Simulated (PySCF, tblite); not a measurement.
# C8H7NSe: geometry, infrared bands and NMR shifts

Wanted: the infrared bands and NMR shifts of C8H7NSe (`Cc1cc([SeH])ccc1C#N`), by calculation.

The runs use tblite 0.8.0 and PySCF 2.14.0, with density-fitted response routines of our own; the level of theory stands in each step. All values are computed, except where a source is named. Atoms are numbered from 0 throughout.

### Step 1. Starting geometry

17 atoms, charge 0, multiplicity 1; geometry from: force field or distance geometry start.

Bonds of the start (Å): C0–C1 1.49, C1–C2 1.40, C2–C3 1.39, C3–Se4 1.92, C3–C5 1.37, C5–C6 1.38, C6–C7 1.40, C7–C8 1.44, C8–N9 1.18, C7–C1 1.38, C0–H10 1.12, C0–H11 1.11, C0–H12 1.12, C2–H13 1.09, Se4–H14 1.54, C5–H15 1.09, C6–H16 1.08.

### Step 2. Geometry optimisation with GFN2-xTB

What the job is given:

```
{"job": {"kind": "relax", "xc": "GFN2-xTB", "basis": "xTB"}, "charge": 0, "multiplicity": 1}
C     -1.872000    -1.069300     0.437600
C     -0.617000    -0.341500     0.108800
C      0.617200    -0.992400     0.214600
C      1.744200    -0.252600    -0.108900
Se     3.474400    -1.065300     0.006000
C      1.650800     1.061600    -0.492100
C      0.424700     1.684000    -0.577600
C     -0.737100     0.978300    -0.261900
C     -2.013800     1.629600    -0.358100
N     -3.061300     2.167800    -0.415700
H     -2.644600    -0.960600    -0.370300
H     -2.248300    -0.661700     1.402200
H     -1.681200    -2.172800     0.534600
H      0.682400    -2.038300     0.517100
H      3.391000    -2.289900     0.943500
H      2.562600     1.614200    -0.716800
H      0.320900     2.720900    -0.872800
```

Started as:

```bash
OMP_NUM_THREADS=1 python probes_run.py task.json out
```

This one command runs all jobs of the session in turn.

Output:

```text
step      E/eV     max force
  0    -727.33077    3.834
  1    -727.19658   11.091
  2    -727.52931    1.337
  3    -727.57676    0.801
  4    -727.61151    0.616
  5    -727.64853    0.545
  6    -727.66761    0.554
  7    -727.69473    0.394
  8    -727.70579    0.228
  9    -727.71440    0.197
 10    -727.71974    0.185
 11    -727.72368    0.146
 12    -727.72599    0.121
 13    -727.72774    0.148
 14    -727.72961    0.161
 15    -727.73146    0.134
 16    -727.73301    0.100
 17    -727.73442    0.099
 18    -727.73592    0.129
 19    -727.73763    0.137
 20    -727.73940    0.120
 21    -727.74091    0.097
 22    -727.74216    0.072
 23    -727.74329    0.072
 24    -727.74431    0.069
 25    -727.74511    0.062
 26    -727.74567    0.054
 27    -727.74608    0.051
 28    -727.74645    0.051
 29    -727.74681    0.042
 30    -727.74722    0.049
 31    -727.74774    0.056
 32    -727.74836    0.069
 33    -727.74889    0.055
 34    -727.74920    0.036
 35    -727.74942    0.039
 36    -727.74966    0.045
 37    -727.74998    0.045
 38    -727.75028    0.034
 39    -727.75048    0.036
 40    -727.75062    0.031
 41    -727.75080    0.038
 42    -727.75105    0.042
 43    -727.75131    0.041
 44    -727.75154    0.034
 45    -727.75175    0.036
 46    -727.75199    0.050
 47    -727.75224    0.050
 48    -727.75244    0.033
 49    -727.75257    0.027
 50    -727.75265    0.029
 51    -727.75272    0.023
 52    -727.75277    0.015
 53    -727.75280    0.014
 54    -727.75282    0.014
 55    -727.75286    0.016
 56    -727.75290    0.015
 57    -727.75294    0.014
 58    -727.75297    0.016
 59    -727.75303    0.018
 60    -727.75310    0.022
 61    -727.75318    0.020
 62    -727.75323    0.017
 63    -727.75328    0.014
 64    -727.75332    0.014
 65    -727.75336    0.014
 66    -727.75338    0.010
 67    -727.75340    0.009
```

Relaxation path: (not every step is listed) (the energy doesn't fall at every step)

| step | energy from step 0 (eV) | largest force (eV/Å) |
| --- | --- | --- |
| 0 | 0.0000 | 3.8342 |
| 1 | 0.1342 | 11.0909 |
| 2 | -0.1985 | 1.3368 |
| 3 | -0.2460 | 0.8014 |
| 4 | -0.2807 | 0.6160 |
| 5 | -0.3178 | 0.5451 |
| 6 | -0.3368 | 0.5540 |
| 7 | -0.3640 | 0.3945 |
| 8 | -0.3750 | 0.2284 |
| 13 | -0.3970 | 0.1477 |
| 18 | -0.4051 | 0.1293 |
| 23 | -0.4125 | 0.0721 |
| 28 | -0.4157 | 0.0511 |
| 33 | -0.4181 | 0.0550 |
| 38 | -0.4195 | 0.0337 |
| 43 | -0.4205 | 0.0408 |
| 48 | -0.4217 | 0.0325 |
| 53 | -0.4220 | 0.0145 |
| 58 | -0.4222 | 0.0161 |
| 62 | -0.4225 | 0.0167 |
| 63 | -0.4225 | 0.0138 |
| 64 | -0.4226 | 0.0142 |
| 65 | -0.4226 | 0.0139 |
| 66 | -0.4226 | 0.0105 |
| 67 | -0.4226 | 0.0085 |

Close pairs (by a distance rule), those that changed most:

| bond | before (Å) | after (Å) | change (Å) |
| --- | --- | --- | --- |
| Se4–H14 | 1.545 | 1.447 | -0.097 |
| C0–H12 | 1.124 | 1.087 | -0.037 |
| C0–H10 | 1.123 | 1.089 | -0.034 |
| C8–N9 | 1.179 | 1.147 | -0.032 |
| C1–C7 | 1.376 | 1.404 | +0.028 |
| C7–C8 | 1.436 | 1.412 | -0.024 |
| C0–H11 | 1.113 | 1.090 | -0.022 |
| C3–C5 | 1.372 | 1.391 | +0.019 |

The final coordinates are the input of the step that follows.

### Step 3. Infrared spectrum with GFN2-xTB

What the job is given:

```
{"job": {"kind": "ir", "xc": "GFN2-xTB", "basis": "xTB"}, "charge": 0, "multiplicity": 1}
C     -1.869840    -1.123424     0.478272
C     -0.625697    -0.361325     0.148919
C      0.625004    -0.942026     0.264019
C      1.774407    -0.222354    -0.038120
Se     3.509586    -1.006223     0.118624
C      1.686522     1.099224    -0.463286
C      0.450114     1.695940    -0.579659
C     -0.705010     0.974398    -0.275169
C     -1.964036     1.601605    -0.401029
N     -2.984757     2.114164    -0.505984
H     -2.610500    -1.004900    -0.311196
H     -2.311024    -0.739826     1.398769
H     -1.656241    -2.181067     0.610862
H      0.704598    -1.969850     0.593103
H      3.018743    -2.294392     0.560017
H      2.585888     1.650055    -0.702008
H      0.365245     2.722030    -0.906044
```

Output:

```text
mode    cm-1     km/mol
  1      47.9      1.04
  2      68.5      4.10
  3     121.7      7.22
  4     164.8      1.16
  5     187.6      0.63
  6     198.7     13.31
  7     218.8      0.95
  8     250.3      0.10
  9     348.4      2.37
 10     381.1      0.01
 11     464.0      3.75
 12     468.2      3.29
 13     548.2      5.38
 14     558.6      2.74
 15     585.0      2.61
 16     668.0      1.59
 17     731.3     22.14
 18     751.1      6.08
 19     810.7     18.78
 20     849.7     41.32
 21     864.2      0.20
 22     909.1      0.01
 23    1013.0      3.56
 24    1027.6      9.70
 25    1096.1     31.79
 26    1124.0      6.86
 27    1192.8      1.47
 28    1243.0      9.72
 29    1252.5     23.00
 30    1319.4      0.72
 31    1402.9      7.93
 32    1406.6     14.85
 33    1454.3     17.90
 34    1470.0      6.80
 35    1477.2     17.31
 36    1546.3     25.13
 37    1573.5    182.29
 38    2045.5    327.20
 39    2370.4    337.14
 40    3002.8     12.74
 41    3027.4      8.95
 42    3045.8     11.13
 43    3055.1     29.41
 44    3066.8     12.04
 45    3091.4     16.62
```

The strongest bands and the atoms that carry them (share of the mass-weighted mode):

| cm⁻¹ | km/mol | atoms |
| --- | --- | --- |
| 850 | 41.3 | C3 33 %, C5 17 %, C0 15 %, C6 11 % |
| 1096 | 31.8 | H13 27 %, C3 18 %, C5 14 %, H15 12 % |
| 1252 | 23.0 | H13 29 %, C7 27 %, C1 11 % |
| 1546 | 25.1 | C3 24 %, C7 22 %, C5 20 %, C1 19 % |
| 1574 | 182.3 | C6 27 %, C2 24 %, C1 18 %, C5 13 % |
| 2046 | 327.2 | H14 99 % |
| 2370 | 337.1 | C8 60 %, N9 39 % |
| 3055 | 29.4 | H13 88 % |

### Step 4. NMR shieldings: PBE0/pcSseg-1

The job, as its differences from that of step 3:

```diff
@@ -1,2 +1,2 @@
-{"job": {"kind": "ir", "xc": "GFN2-xTB", "basis": "xTB"}, "charge": 0, "multiplicity": 1}
+{"job": {"kind": "nmr", "xc": "PBE0", "basis": "pcSseg-1"}, "charge": 0, "multiplicity": 1}
 C     -1.869840    -1.123424     0.478272
```

Level: GIAO PBE0/pcSseg-1 NMR shielding, non-relativistic, gas phase.

Output:

```text
coarse grid: 71200 points
cycle   1  E = -2764.2722191218  dE =  7.612e-01  |g| = 8.009e-01  |ddm| = 4.531e+00
cycle   2  E = -2764.1680486786  dE =  1.042e-01  |g| = 9.360e-01  |ddm| = 1.449e+00
cycle   3  E = -2764.2967126206  dE = -1.287e-01  |g| = 4.457e-01  |ddm| = 1.152e+00
cycle   4  E = -2764.3376637250  dE = -4.095e-02  |g| = 8.212e-02  |ddm| = 3.845e-01
cycle   5  E = -2764.3389570019  dE = -1.293e-03  |g| = 2.334e-02  |ddm| = 1.161e-01
cycle   6  E = -2764.3390933864  dE = -1.364e-04  |g| = 8.620e-03  |ddm| = 3.359e-02
cycle   7  E = -2764.3391115195  dE = -1.813e-05  |g| = 2.497e-03  |ddm| = 1.048e-02
cycle   8  E = -2764.3391132457  dE = -1.726e-06  |g| = 6.259e-04  |ddm| = 3.468e-03
final grid: 151336 points
cycle   9  E = -2764.3391227218  dE =  3.532e-08  |g| = 8.625e-04  |ddm| = 3.454e-03
cycle  10  E = -2764.3391223289  dE =  3.929e-07  |g| = 1.528e-03  |ddm| = 2.205e-03
cycle  11  E = -2764.3391228881  dE = -5.592e-07  |g| = 3.092e-04  |ddm| = 1.525e-03
cycle  12  E = -2764.3391229095  dE = -2.143e-08  |g| = 4.218e-05  |ddm| = 2.812e-04
cycle  13  E = -2764.3391229100  dE = -4.338e-10  |g| = 1.006e-05  |ddm| = 4.710e-05
converged SCF energy = -2764.3391229100

GIAO shielding tensors (ppm)
atom      isotropic    diamagn.    paramagn.     s11        s22        s33       span
  0 C      163.082     245.391     -82.310    146.581    156.765    185.898     39.317
  1 C       36.581     257.781    -221.200    -61.379     -2.647    173.767    235.146
  2 C       51.286     250.776    -199.490    -46.495     64.432    135.921    182.416
  3 C       34.251     260.285    -226.034    -50.209      5.753    147.210    197.419
  4 Se    1598.466    2995.259   -1396.794   1106.773   1374.773   2313.851   1207.077
  5 C       57.386     251.174    -193.788    -46.789     48.648    170.299    217.089
  6 C       46.790     248.054    -201.264    -60.393     31.266    169.497    229.890
  7 C       73.665     257.514    -183.848    -20.582     76.969    164.608    185.190
  8 C       63.561     259.249    -195.688    -56.956    -44.323    291.963    348.919
  9 N      -56.090     342.072    -398.162   -212.264   -174.923    218.918    431.182
 10 H       28.808      28.597       0.211     23.717     28.557     34.149     10.432
 11 H       28.919      28.108       0.811     24.737     27.147     34.873     10.137
 12 H       29.572      29.180       0.391     24.241     29.357     35.117     10.876
 13 H       24.305      34.191      -9.887     18.901     22.431     31.582     12.680
 14 H       28.031      29.057      -1.026     18.714     26.172     39.208     20.494
 15 H       24.377      30.568      -6.191     19.642     23.587     29.902     10.261
 16 H       23.970      30.024      -6.054     20.369     23.897     27.645      7.276
```

Wall time 39 s (1 thread of Arm Neoverse V2, shared host); peak memory 1 GiB.

Shifts follow as δ = σ(reference) − σ, with reference shieldings (ppm) from runs at the same level and on the same kind of geometry: 1H TMS 31.72, 13C TMS 186.9, 15N NH3 267.7, 77Se Me2Se 1758. The references are single molecules in the gas phase, so shifts against H2O, NH3, PH3, H3PO4 or CFCl3 are not on the usual liquid scales and can be off by tens of ppm. Atoms listed in one row are averaged.

| atoms | environment | σ (ppm) | δ (ppm) |
| --- | --- | --- | --- |
| C3 | substituted aromatic carbon | 34.3 | 152.7 |
| C1 | substituted aromatic carbon | 36.6 | 150.3 |
| C6 | aromatic CH | 46.8 | 140.1 |
| C2 | aromatic CH | 51.3 | 135.6 |
| C5 | aromatic CH | 57.4 | 129.5 |
| C8 | nitrile carbon | 63.6 | 123.4 |
| C7 | substituted aromatic carbon | 73.7 | 113.3 |
| C0 | methyl carbon on an aromatic ring | 163.1 | 23.8 |
| H16 | hydrogen on an aromatic CH | 23.97 | 7.75 |
| H13 | hydrogen on an aromatic CH | 24.30 | 7.41 |
| H15 | hydrogen on an aromatic CH | 24.38 | 7.34 |
| H14 | hydrogen on a selenium bonded to C | 28.03 | 3.69 |
| H10, H11, H12 | hydrogen on a methyl carbon on an aromatic ring | 29.10 | 2.62 |
| Se4 | selenium bonded to C, H | 1598 | 160 |
| N9 | nitrile nitrogen | -56.1 | 323.8 |

The run also stored atomic charges by several schemes (e):

| atoms | Mulliken | IAO | Hirshfeld | ESP fit |
| --- | --- | --- | --- | --- |
| C0 | -0.09 | -0.43 | -0.11 | -0.64 |
| C1 | -0.26 | 0.05 | 0.03 | 0.16 |
| C2 | 0.08 | -0.17 | -0.06 | -0.05 |
| C3 | -0.31 | -0.10 | -0.02 | -0.34 |
| Se4 | 0.03 | 0.10 | 0.04 | -0.10 |
| C5 | 0.02 | -0.17 | -0.06 | 0.14 |
| C6 | 0.03 | -0.12 | -0.03 | -0.43 |
| C7 | -0.17 | -0.07 | 0.00 | 0.11 |
| C8 | 0.09 | 0.14 | 0.08 | 0.34 |
| N9 | -0.24 | -0.25 | -0.22 | -0.46 |

Mayer bond orders: C0–C1 1.11, C1–C2 1.44, C2–C3 1.34, C3–Se4 1.09, C3–C5 1.35, C5–C6 1.47, C6–C7 1.38, C7–C8 1.05, C8–N9 3.01, C7–C1 1.30.

Ring of atoms C1, C2, C3, C5, C6, C7: NICS(0) -7.9, NICS(1) -10.2, NICS(1)zz -23.6 ppm (means of both faces).

### Step 5. What came out

| quantity | value |
| --- | --- |
| strongest single infrared mode (GFN2-xTB) | 2370 cm⁻¹, 337 km/mol |
| zero-point energy (GFN2-xTB) | 75.1 kcal/mol |
| 13C shifts against TMS (PBE0/pcSseg-1) | 152.7, 150.3, 140.1, 135.6, 129.5, 123.4, 113.3, 23.8 ppm |
| 1H shifts against TMS (PBE0/pcSseg-1, means over atoms taken as alike) | 7.75, 7.41, 7.34, 3.69, 2.62 ppm |
| 77Se shifts against Me2Se (PBE0/pcSseg-1) | 160 ppm |
| 15N shifts against NH3 (PBE0/pcSseg-1) | 323.8 ppm |

What this shows: Over 67 steps the energy fell by 0.423 eV; of the close pairs, Se4–H14 changed most, 1.545 to 1.447 Å. All 45 modes are real, so the xTB geometry is a minimum. The strongest single mode, at 2370 cm⁻¹, moves mainly C8 and N9. GFN2-xTB is a fitted tight-binding method: band positions and strengths are rough. Its intensities can rank the bands wrongly. At PBE0/pcSseg-1: The widest tensor belongs to Se4: span 1207 ppm, with a paramagnetic part of -1397 ppm. NICS(1)zz of -24 ppm above the planar ring from C1 marks a diatropic (aromatic) ring current. Spin-orbit coupling is left out, which matters for shieldings and couplings at and beside the heavy atoms.
